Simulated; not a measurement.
# InAgF: one candidate of a structure search

Aim: relax a trial structure of InAgF and see where it ends.

Program: an electronic-structure code. Level of theory: DFT PBE, scalar-relativistic, plane waves, PAW. These are calculated values, not measurements.

## Step 1: Starting point

It takes space group P6mm (No. 183, hexagonal). The conventional cell has a = 3.721 Å, b = 3.721 Å, c = 20.000 Å, α = 90.00°, β = 90.00°, γ = 120.00°. Around In (site symmetry 6mm) lie 1 Ag at 3.11 Å. Around Ag (site symmetry 6mm) lie 1 F at 2.09 Å. F (site symmetry 6mm) has 1 Ag at 2.09 Å as nearest neighbours.

Structure file:

```cif
data_structure
_symmetry_space_group_name_H-M 'P 1'
_symmetry_Int_Tables_number 1
_cell_length_a 3.7212
_cell_length_b 3.7212
_cell_length_c 20.0000
_cell_angle_alpha 90.000
_cell_angle_beta 90.000
_cell_angle_gamma 120.000
_cell_volume 239.84
loop_
_atom_site_label
_atom_site_type_symbol
_atom_site_fract_x
_atom_site_fract_y
_atom_site_fract_z
_atom_site_occupancy
In1 In 0.00000 0.00000 0.62998 1
Ag1 Ag 0.00000 0.00000 0.47450 1
F1 F 0.00000 0.00000 0.37002 1
```

The cell is invented: Janus sheet modelled on a layer of AgF2. The dimensions are guesses.

It is a sheet, periodic along a and b, with vacuum along c; volumes and pressures of the box carry no meaning, and space groups named for it are those of the box.

## Step 2: A first look at the guess

Input file input.yaml:

```yaml
crystal:
  lattice:
    - [3.72120754, 0.0, 0.0]
    - [-1.86060377, 3.22265972, 0.0]
    - [0.0, 0.0, 20.0]
  atoms:
    - { symbol: In, position: [0.0, 0.0, 0.62997644] }
    - { symbol: Ag, position: [0.0, 0.0, 0.4745] }
    - { symbol: F, position: [0.0, 0.0, 0.37002356] }
  periodic: [true, true, false]
basis:
  ecutwfc: 420
kpoints:
  mp_grid: { grid: [6, 6, 1] }
hamiltonian:
  xc: pbe
scf:
  occupations: { method: gaussian, width: 0.1 }
  lower_state_search: "off"
output:
  forces: true
  stress: true
  eigenvalues: true
```

Launch:

```sh
$ dft run input.yaml --threads 1 --pin off --max-ram 2048MiB --backend cpu --events-out ev --progress --plain --runs-dir out
```

Standard output (excerpt; [...] marks lines left out):

```text
[...]
SCF converged after 13 iterations
Free energy (F): -13993.346288 eV
[...]
E sigma→0 (E₀):  -13993.326131 eV
Entropy (-TS):   -0.040315 eV (-13.438 meV/atom)
Fermi energy:    -7.231685 eV
[...]
--- Forces (eV/Å), atoms counted from 1 ---
  atom   1  In    -0.00000000    -0.00000000    -0.55801159
  atom   2  Ag     0.00000000    -0.00000000    -0.70081941
  atom   3  F      0.00000000     0.00000000     1.25883054
[...]
--- 2D stress c σ (N/m, compression-positive) ---
       -2.689619       0.000000       0.000000
        0.000000      -2.689619       0.000000
        0.000000       0.000000       0.000000
  P = ½ c Tr σ = -2.6896 N/m
--- Band table (eV; the first three rows and the last of 7) ---
  k-point 0: bands = ["-97.5279", "-61.0555", "-61.0017", "-61.0017", "-26.5824", "-21.8335", "-21.7959", "-21.7959", "-21.7359", "-21.7359", "-13.5487", "-10.6047", "-9.8619", "-9.8619", "-9.8224", "-9.8224", "-9.3105", "-7.9389", "-7.2947", "-7.2947", "-5.0364 (-5.0364°)", "-3.4409 [...]
  ° read free of the cell's end (the report's vacuum.weakly_bound_levels)
```

Wall time 8.8 s (1 thread of Arm Neoverse V1, shared host); peak memory 0.48 GiB.

Read-out: largest force 1.26 eV/Å, gap on this mesh none (metal). A cheap, loose relaxation comes first.

## Step 3: Spin check on a coarse mesh

input.yaml: that of step 2 with these lines changed.

```diff
@@ -7,3 +7,3 @@
     - { symbol: In, position: [0.0, 0.0, 0.62997644] }
-    - { symbol: Ag, position: [0.0, 0.0, 0.4745] }
+    - { symbol: Ag, position: [0.0, 0.0, 0.4745], spin: 1.0 }
     - { symbol: F, position: [0.0, 0.0, 0.37002356] }
@@ -23 +23,4 @@
   eigenvalues: true
+  populations: true
+magnetization:
+  spin_polarized: true
```

Launch:

```sh
$ dft run input.yaml --threads 1 --pin off --max-ram 2048MiB --backend cpu --events-out ev --progress --plain --runs-dir out
```

Standard output (excerpt; [...] marks lines left out):

```text
[...]
SCF converged after 41 iterations
Magnetization: -0.0343 μB (19.4829 up, 19.5171 down)
Absolute magnetization: 0.4656 μB (∫|ρ↑−ρ↓|, with the PAW one-centre terms)
Spin contamination: 0.1035 ħ² per cell (⟨S²⟩ above its minimum at these occupations)
Per-site moments (μB) at R_I (Å): [(-0.08029599119911486, 1.28268063), (0.005208729098272292, 0.86193063), (0.18855638948651612, 0.86193063)]
[...]
        0.000000      -2.770329       0.000000
        0.000000       0.000000       0.000000
  P = ½ c Tr σ = -2.7703 N/m
--- Band table (eV; the first three rows and the last of 14) ---
[... band rows left out ...]
[...]
  ° read free of the cell's end (the report's vacuum.weakly_bound_levels)
--- Löwdin populations: 3 sites ---
  site symbol       q [e]    m [muB]
     0     In     13.0532    -0.2273
     1     Ag     18.4200    -0.0064
     2      F      7.4168     0.2061
  spilling = 0.002821 (of n_electrons = 39.000000)
```

Wall time 44 s (1 thread of Arm Neoverse V1, shared host); peak memory 0.58 GiB.

By site:

| atom | moment in the atom's sphere (μB) | Löwdin electrons |
| --- | --- | --- |
| In1 | -0.08 | 13.05 |
| Ag2 | 0.01 | 18.42 |
| F3 | 0.19 | 7.42 |

The same cell is solved with trial moments on Ag. The largest site moment that stays is 0.19 μB and the cell's total 0.03 μB. The workflow keeps spin only above 0.25 μB on a site, so the next run goes without spin.

[end of part 1 of 3]
